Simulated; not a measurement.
# MoF5: the cost of one run

Program: an electronic-structure code. Level of theory: DFT PBE, scalar-relativistic, plane waves, PAW. These are calculated values, not measurements.

1 further run of the same task is left out (it didn't finish).

## (1) The starting structure

Symmetry: P6/mmm, No. 191, hexagonal system. The conventional cell has a = 5.144 Å, b = 5.144 Å, c = 3.421 Å, α = 90.00°, β = 90.00°, γ = 120.00°. Around Mo (site symmetry 6/mmm) lie 2 F at 1.71 Å. F (site symmetry 6/mmm) has 2 Mo at 1.71 Å as nearest neighbours. Around F (site symmetry -6m2) lie 2 F at 1.71 Å.

Coordinates:

```cif
data_structure
_symmetry_space_group_name_H-M 'P6/mmm'
_symmetry_Int_Tables_number 191
_cell_length_a 5.1439
_cell_length_b 5.1439
_cell_length_c 3.4210
_cell_angle_alpha 90.000
_cell_angle_beta 90.000
_cell_angle_gamma 120.000
_cell_volume 78.39
loop_
_atom_site_label
_atom_site_type_symbol
_atom_site_symmetry_multiplicity
_atom_site_Wyckoff_symbol
_atom_site_fract_x
_atom_site_fract_y
_atom_site_fract_z
_atom_site_occupancy
Mo1 Mo 1 b 0.00000 0.00000 0.50000 1
F1 F 1 a 0.00000 0.00000 0.00000 1
F2 F 2 d 0.33333 0.66667 0.50000 1
F3 F 2 c 0.33333 0.66667 0.00000 1
```

The cell is invented: random cell by space group and Wyckoff sites (P6/mmm, No. 191). Its size is a rough estimate.

## (2) Probe: one point on a coarse mesh

File input.yaml:

```yaml
crystal:
  lattice:
    - [5.1438736, 0.0, 0.0]
    - [-2.5719368, 4.45472521, 0.0]
    - [0.0, 0.0, 3.42100543]
  atoms:
    - { symbol: Mo, position: [0.0, 0.0, 0.5], spin: 1.0 }
    - { symbol: F, position: [0.0, 0.0, 0.0] }
    - { symbol: F, position: [0.33333333, 0.66666667, 0.5] }
    - { symbol: F, position: [0.66666667, 0.33333333, 0.5] }
    - { symbol: F, position: [0.33333333, 0.66666667, 0.0] }
    - { symbol: F, position: [0.66666667, 0.33333333, 0.0] }
basis:
  ecutwfc: 420
kpoints:
  mp_grid: { grid: [6, 6, 6] }
hamiltonian:
  xc: pbe
scf:
  occupations: { method: gaussian, width: 0.1 }
  lower_state_search: "off"
output:
  forces: true
  stress: true
  eigenvalues: true
  populations: true
magnetization:
  spin_polarized: true
```

Run with:

```console
$ dft run input.yaml --threads 1 --pin off --max-ram 2560MiB --backend cpu --events-out ev --progress --plain --runs-dir out
```

Q: Estimate wall time and peak memory on 1 thread of AMD EPYC 9R45 (Zen 5), shared host.

About 4.5 s, with a peak of 0.43 GiB.
